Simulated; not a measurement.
# Ti2S3: one candidate of a structure search

Where does this trial cell of Ti2S3 go when cell and atoms are let free?

Program: an electronic-structure code. Level of theory: DFT PBE, scalar-relativistic, plane waves, PAW. These are calculated values, not measurements.

1 further run of the same task is left out (it didn't finish).

**1. The starting structure**

Symmetry: P4mm, No. 99, tetragonal system. The conventional cell has a = 4.667 Å, b = 4.667 Å, c = 5.157 Å, α = 90.00°, β = 90.00°, γ = 90.00°. Ti (site symmetry 4mm) is surrounded by 1 S at 2.17 Å. Around Ti (site symmetry 4mm) lie 4 S at 2.62 Å. Around S (site symmetry 2mm) lie 2 S at 2.36 Å and 2 Ti at 2.62 Å. S (site symmetry 4mm) is surrounded by 1 Ti at 2.17 Å and 4 S at 2.36 Å.

Coordinates:

```
CELL_PARAMETERS angstrom
4.66704 0.00000 0.00000
0.00000 4.66704 0.00000
0.00000 0.00000 5.15659
ATOMIC_POSITIONS crystal
Ti 0.50000 0.50000 0.23209
Ti 0.00000 0.00000 0.95385
S 0.00000 0.50000 0.72296
S 0.50000 0.00000 0.72296
S 0.50000 0.50000 0.65260
```

Recipe of the guess: random cell by space group and Wyckoff sites (P4mm, No. 99). Lengths come from tabulated atomic sizes and are only a guess.

**2. Probe: one point on a coarse mesh**

input.yaml

```yaml
crystal:
  lattice:
    - [4.66704008, 0.0, 0.0]
    - [0.0, 4.66704008, 0.0]
    - [0.0, 0.0, 5.15658554]
  atoms:
    - { symbol: Ti, position: [0.5, 0.5, 0.23209003], spin: -1.0 }
    - { symbol: Ti, position: [0.0, 0.0, 0.9538502], spin: 1.0 }
    - { symbol: S, position: [0.0, 0.5, 0.72295898] }
    - { symbol: S, position: [0.5, 0.0, 0.72295898] }
    - { symbol: S, position: [0.5, 0.5, 0.65259705] }
basis:
  ecutwfc: 420
kpoints:
  mp_grid: { grid: [4, 4, 4] }
hamiltonian:
  xc: pbe
scf:
  occupations: { method: gaussian, width: 0.1 }
  lower_state_search: "off"
output:
  forces: true
  stress: true
  eigenvalues: true
  populations: true
magnetization:
  spin_polarized: true
```

Launch:

```sh
> dft run input.yaml --threads 1 --pin off --max-ram 2560MiB --backend cpu --events-out ev --progress --plain --runs-dir out
```

What it wrote:

```text
Warning: RAYON_NUM_THREADS=1 ignored (pool sized by the plan → 1); use --threads N
Engine: dft, x86_64-unknown-linux-gnu
Pseudopotentials: kind: paw
Pseudopotential: Ti, paw, valence charge 12, recommended cutoff 420 eV (normal), Ti.paw
Pseudopotential: S, paw, valence charge 6, recommended cutoff 420 eV (normal), S.paw
Functional definition: PBE
  parameter kappa = 0.804
  parameter beta = 0.06672455060314922
  exchange = pbe_x(kappa = kappa, mu = beta*pi^2/3)
  correlation = pbe_c(beta = beta)
Crystal: 5 atoms, lattice volume = 112.317 Å³
Basis set: ecut = 420 eV, 2193 PW (Γ), exchange–correlation on 64×64×72 points (8 copies of the dense FFT grid, shifted against one another)
Bands: 27, of which v1, the nominal top of the filled ones, is band 21 counted from 1 (20 counted from 0)
Symmetry: 8 space group operations
Space group: P4mm (ITA 99), of the structure as read, at distance tolerance 4.8e-5 Å
Magnetic group: BNS 99.163 (UNI 823), of the structure as read, at distance tolerance 4.8e-5 Å
k-points: 18 of 64 (time reversal used)
Non-local potential: Ti, projectors of the file, l = 0: 3, l = 1: 2, l = 2: 3, l = 3: 1
Non-local potential: S, projectors of the file, l = 0: 2, l = 1: 2, l = 2: 2
PAW form: soft (Blöchl's): semilocal exchange-correlation on the pseudo side does not see the compensation charge
PAW one-centre angular grid: Ti, 590 points (default); XC on 64 Gauss nodes
PAW one-centre angular grid: S, 110 points (default); XC on 64 Gauss nodes
Initial density: superposition of atomic densities (chi_scale 0.1, normalization cell, long waves kept (reshape's long-wave potential 0.03 eV rms))
Starting moments: Σ|m| = 2 μB on 2 of 5 sites
Starting magnetic order: compensated ferrimagnet; no operation exchanges its spin sublattices
Initial wavefunctions: pseudopotential atomic-orbital guess
Functional: x = pbe(κ = 0.804, μ = 0.2195149727645171), c = pbe(β = 0.06672455060314922)
SCF iter   1: F=—  HF=-7708.810156 eV  |F-HF|=—  |Δ(HF+E_count)|=         —  Δρ=8.85e-2 (↑7.21e-2 ↓8.85e-2)  dr2=5.51e1  dr2_m=8.09e-1  M=-0.437 μB ∫|m|=3.840 μB  β_m=1.00  ethr=3.10e-3  ⟨swp⟩=5.4  Hψ=4070  notcnv=0
preconditioner: auto → Kerker (q_TF=auto, 2.316 Å⁻¹)  [metal: Δε(μ)=0.002 eV  Ē_g=5.079 eV  σ=0.100 eV  W_gap=0.01  n_scr=26 (ndim 8)  ℏωp=17.9 eV  f_vac=0.000  D(μ)=10.60/eV (n_scr^D=138)]
spin=Collinear: Kerker preconditioning applied to the charge; magnetization (m = ρ↑ − ρ↓) channel mixes plain (no charge-response kernel on spin).
SCF iter   2: F=—  HF=-7704.112054 eV  |F-HF|=—  |Δ(HF+E_count)|=    4.70e0  Δρ=4.27e-2 (↑1.69e-2 ↓4.27e-2)  dr2=3.52e0  dr2_m=5.07e-1  M=0.433 μB ∫|m|=2.824 μB  β_m=0.30  ethr=3.10e-3  ⟨swp⟩=3.5  Hψ=2507  notcnv=0  defer=13
SCF iter   3: F=—  HF=-7704.121965 eV  |F-HF|=—  |Δ(HF+E_count)|=   9.91e-3  Δρ=3.88e-2 (↑3.88e-2 ↓2.18e-2)  dr2=4.81e0  dr2_m=3.90e-1  M=-1.186 μB ∫|m|=2.909 μB  β_m=0.30  ethr=3.10e-3  ⟨swp⟩=2.7  Hψ=1512  notcnv=0  defer=19
SCF iter   4: F=—  HF=-7703.943820 eV  |F-HF|=—  |Δ(HF+E_count)|=   1.78e-1  Δρ=1.62e-2 (↑1.10e-2 ↓1.62e-2)  dr2=5.82e-1  dr2_m=7.58e-2  M=-0.441 μB ∫|m|=2.915 μB  β_m=1.00  ethr=3.10e-3  ⟨swp⟩=3.1  Hψ=1517  notcnv=0  defer=16
SCF iter   5: F=—  HF=-7703.944463 eV  |F-HF|=—  |Δ(HF+E_count)|=   6.43e-4  Δρ=1.64e-2 (↑1.64e-2 ↓9.10e-3)  dr2=1.17e0  dr2_m=4.56e-2  M=-0.092 μB ∫|m|=3.012 μB  β_m=0.30  ethr=1.38e-3  ⟨swp⟩=2.3  Hψ=2031  notcnv=0  defer=13
SCF iter   6: F=—  HF=-7703.907230 eV  |F-HF|=—  |Δ(HF+E_count)|=   3.72e-2  Δρ=7.22e-3 (↑7.22e-3 ↓6.43e-3)  dr2=1.49e-1  dr2_m=2.79e-2  M=-0.690 μB ∫|m|=2.959 μB  β_m=0.30  ethr=1.38e-3  ⟨swp⟩=2.8  Hψ=1427  notcnv=0  defer=15
Mixer restart at iter 6: flushing history
spin-set hold released at iteration 6 (site moments contracting): the magnetisation degrees of freedom join the quasi-Newton model from the next iteration; the mixer history was flushed
SCF iter   7: F=—  HF=-7703.922504 eV  |F-HF|=—  |Δ(HF+E_count)|=   1.53e-2  Δρ=7.38e-3 (↑7.38e-3 ↓6.04e-3)  dr2=3.32e-1  dr2_m=9.49e-3  M=-0.322 μB ∫|m|=2.962 μB  β_m=0.24  ethr=3.55e-4  ⟨swp⟩=2.3  Hψ=1392  notcnv=0  defer=15
SCF iter   8: F=—  HF=-7703.912271 eV  |F-HF|=—  |Δ(HF+E_count)|=   1.02e-2  Δρ=3.87e-3 (↑3.87e-3 ↓3.38e-3)  dr2=2.11e-2  dr2_m=9.07e-3  M=-0.607 μB ∫|m|=2.974 μB  β_m=0.11  ethr=3.55e-4  ⟨swp⟩=2.3  Hψ=1264  notcnv=0  defer=16
SCF iter   9: F=—  HF=-7703.918300 eV  |F-HF|=—  |Δ(HF+E_count)|=   6.03e-3  Δρ=3.00e-3 (↑3.00e-3 ↓2.23e-3)  dr2=9.33e-3  dr2_m=4.59e-3  M=-0.592 μB ∫|m|=2.985 μB  β_m=0.15  ethr=5.03e-5  ⟨swp⟩=1.2  Hψ=999  notcnv=0  defer=16
SCF iter  10: F=—  HF=-7703.928016 eV  |F-HF|=—  |Δ(HF+E_count)|=   9.72e-3  Δρ=2.21e-3 (↑2.21e-3 ↓1.36e-3)  dr2=5.10e-3  dr2_m=2.02e-3  M=-0.628 μB ∫|m|=3.009 μB  β_m=0.38  ethr=2.22e-5  ⟨swp⟩=2.0  Hψ=1581  notcnv=0  defer=16
SCF iter  11: F=—  HF=-7703.935021 eV  |F-HF|=—  |Δ(HF+E_count)|=   7.00e-3  Δρ=1.26e-3 (↑1.24e-3 ↓1.26e-3)  dr2=5.55e-3  dr2_m=9.43e-4  M=-0.660 μB ∫|m|=3.048 μB  β_m=0.49  ethr=1.21e-5  ⟨swp⟩=2.2  Hψ=1872  notcnv=0  defer=16
SCF iter  12: F=—  HF=-7703.935488 eV  |F-HF|=—  |Δ(HF+E_count)|=   4.67e-4  Δρ=3.24e-4 (↑3.07e-4 ↓3.24e-4)  dr2=4.36e-4  dr2_m=5.68e-5  M=-0.671 μB ∫|m|=3.039 μB  β_m=0.74  ethr=1.21e-5  ⟨swp⟩=1.8  Hψ=1122  notcnv=0  defer=16
SCF iter  13: F=—  HF=-7703.935579 eV  |F-HF|=—  |Δ(HF+E_count)|=   9.12e-5  Δρ=1.07e-4 (↑1.07e-4 ↓7.55e-5)  dr2=2.71e-5  dr2_m=5.43e-6  M=-0.679 μB ∫|m|=3.034 μB  β_m=0.87  ethr=1.04e-6  ⟨swp⟩=2.0  Hψ=1105  notcnv=0  defer=16
SCF iter  14: F=—  HF=-7703.935703 eV  |F-HF|=—  |Δ(HF+E_count)|=   1.24e-4  Δρ=8.70e-5 (↑7.08e-5 ↓8.70e-5)  dr2=2.86e-5  dr2_m=2.19e-6  M=-0.684 μB ∫|m|=3.034 μB  β_m=0.81  ethr=6.44e-8  ⟨swp⟩=2.0  Hψ=1679  notcnv=0  defer=15
SCF iter  15: F=—  HF=-7703.935702 eV  |F-HF|=—  |Δ(HF+E_count)|=   1.29e-6  Δρ=9.69e-5 (↑9.69e-5 ↓4.50e-5)  dr2=9.31e-6  dr2_m=3.14e-6  M=-0.684 μB ∫|m|=3.032 μB  β_m=0.84  ethr=6.44e-8  ⟨swp⟩=2.1  Hψ=1294  notcnv=0  defer=15
SCF iter  16: F=—  HF=-7703.935706 eV  |F-HF|=—  |Δ(HF+E_count)|=   4.37e-6  Δρ=2.84e-5 (↑2.84e-5 ↓1.24e-5)  dr2=9.89e-7  dr2_m=2.43e-7  M=-0.686 μB ∫|m|=3.031 μB  β_m=0.92  ethr=2.22e-8  ⟨swp⟩=2.0  Hψ=1696  notcnv=0  defer=15
SCF iter  17: F=—  HF=-7703.935707 eV  |F-HF|=—  |Δ(HF+E_count)|=   2.74e-7  Δρ=1.34e-5 (↑1.34e-5 ↓5.47e-6)  dr2=2.66e-7  dr2_m=5.20e-8  M=-0.686 μB ∫|m|=3.030 μB  β_m=0.96  ethr=2.35e-9  ⟨swp⟩=2.0  Hψ=1417  notcnv=0  defer=15
SCF iter  18: F=-7703.935707 eV  HF=-7703.935707 eV  |F-HF|=5.82e-9  |Δ(HF+E_count)|=   8.42e-8  Δρ=1.84e-6 (↑1.71e-6 ↓1.84e-6)  dr2=6.72e-9  dr2_m=2.17e-9  M=-0.686 μB ∫|m|=3.030 μB  ethr=2.38e-10  ⟨swp⟩=7.3  Hψ=3795  notcnv=0
SCF 1 converged in 18 iterations: F = -7703.935707 eV  dr2 = 6.72e-9
SCF converged after 18 iterations
Magnetization: -0.6863 μB (20.6569 up, 21.3431 down)
Absolute magnetization: 3.0296 μB (∫|ρ↑−ρ↓|, with the PAW one-centre terms)
Spin contamination: 1.0969 ħ² per cell (⟨S²⟩ above its minimum at these occupations)
Per-site moments (μB) at R_I (Å): [(-1.0945048077551591, 0.8944569227552024), (0.8890315262608154, 1.0806294493092115), (-0.05039691513042074, 0.9741429585972871), (-0.05039691513042047, 0.9741429585972871), (0.03502983539231902, 0.8944569227552024)]
Free energy (F): -7703.935707 eV
Harris-Foulkes:  -7703.935707 eV  (|F-HF|=5.82e-9)
Internal energy: -7703.914013 eV  (E = F + TS)
E sigma→0 (E₀):  -7703.924860 eV
Entropy (-TS):   -0.021694 eV (-4.339 meV/atom)
Fermi energy:    7.678992 eV
--- Per-component energies (eV) ---
  E_band       = -457.314262
  E_kinetic    = 861.043087
  E_local      = -2797.180753  (includes V_loc(G=0)·N_el)
  E_nonlocal   = 110.191936
  E_hartree    = 1115.271614
  E_xc         = -482.681846
  E_vxc        = -501.432944  (∫ρ·V_xc dr)
  E_paw        = -3898.725905  (= ΣΔE_a)
  E_vpaw       = -360.479592  (= ΣTr[D̂ρ^β])
  E_aug_tail   = 0.000247  (compensation charges beyond the density's cutoff)
  E_ewald      = -2611.832392
  E_smearing   = -0.021694  (= −TS)
  E_closure    = -0.000000  (closes the sum)
  Σ components = -7703.935707   (vs F -7703.935707, Δ=0.00e0)
--- Forces (eV/Å), atoms counted from 1 ---
  atom   1  Ti    -0.00000000     0.00000000    -2.90895885
  atom   2  Ti     0.00000000     0.00000000    -1.54302003
  atom   3  S      0.00000000     0.00000000     1.13297761
  atom   4  S     -0.00000000     0.00000000     1.13297761
  atom   5  S     -0.00000000     0.00000000     2.18604100
  max |Σ_I F_I| component: 1.73e-5 eV/Å
--- Stress (GPa, compression-positive) ---
        0.154857       0.000000       0.000000
        0.000000       0.154857       0.000000
       -0.000000       0.000000      -3.621223
  P = ⅓ Tr σ = -1.1038 GPa (-11.038 kbar)
--- Band table (eV; the first three rows and the last of 36) ---
  k-point 0 ↑: bands = ["-50.1302", "-48.8287", "-26.4769", "-26.3561", "-26.3561", "-25.3751", "-25.0319", "-25.0319", "-8.8688", "-5.0503", "-3.0361", "-0.1227", "-0.1227", "2.1664", "4.6419", "4.6600", "4.6600", "5.1005", "6.3124", "7.2168", "7.9064", "7.9064", "8.0866", "8.3149", "8.7647", "8.7647", "9.6687"]
  k-point 1 ↑: bands = ["-50.1302", "-48.8287", "-26.4770", "-26.3561", "-26.3561", "-25.3765", "-25.0318", "-25.0318", "-8.8236", "-5.0411", "-3.0265", "-0.1452", "-0.1452", "1.7074", "4.4195", "4.6520", "4.6520", "4.9114", "6.8391", "7.2589", "8.2521", "8.2521", "8.4191", "8.6927", "8.8464", "8.8464", "9.6549"]
  k-point 2 ↑: bands = ["-50.1302", "-48.8287", "-26.4772", "-26.3561", "-26.3561", "-25.3780", "-25.0318", "-25.0318", "-8.7775", "-5.0319", "-3.0195", "-0.1673", "-0.1673", "1.3633", "4.2270", "4.5919", "4.6435", "4.6435", "7.3034", "7.3506", "8.7505", "8.7505", "9.0370", "9.0370", "9.0587", "9.2601", "9.6230"]
  k-point 17 ↓: bands = ["-50.1163", "-49.2325", "-26.4386", "-26.4365", "-26.4365", "-25.5773", "-25.4632", "-25.4632", "-7.1399", "-6.1760", "-6.1760", "1.6608", "2.0339", "3.3034", "3.3034", "5.1041", "5.4468", "5.6689", "5.6689", "6.6205", "7.0351", "7.7642", "8.2461", "8.2461", "8.4094", "8.5119", "8.5119"]
--- Löwdin populations: 5 sites ---
  site symbol       q [e]    m [muB]
     0     Ti     11.5879    -1.7917
     1     Ti     11.3904     1.2041
     2      S      6.3183    -0.0787
     3      S      6.3183    -0.0787
     4      S      5.9290     0.0708
  spilling = 0.010860 (of n_electrons = 42.000000)
```

It took 45 s on 1 thread of Intel Xeon at 2.50GHz (Skylake/Cascade Lake), shared host; peak memory 0.4 GiB.

Per atom:

```csv
atom,moment in the atom's sphere (μB),Löwdin electrons
Ti1,-1.09,11.59
Ti2,0.89,11.39
S3,-0.05,6.32
S4,-0.05,6.32
S5,0.04,5.93
```

The Löwdin counts miss 0.46 of the 42 electrons, which the atomic orbitals do not span, so they are no charges.

Read-out: pressure -1.1 GPa, largest force 2.91 eV/Å, gap on this mesh none (metal). A cheap, loose relaxation comes first.

[end of part 1 of 3]
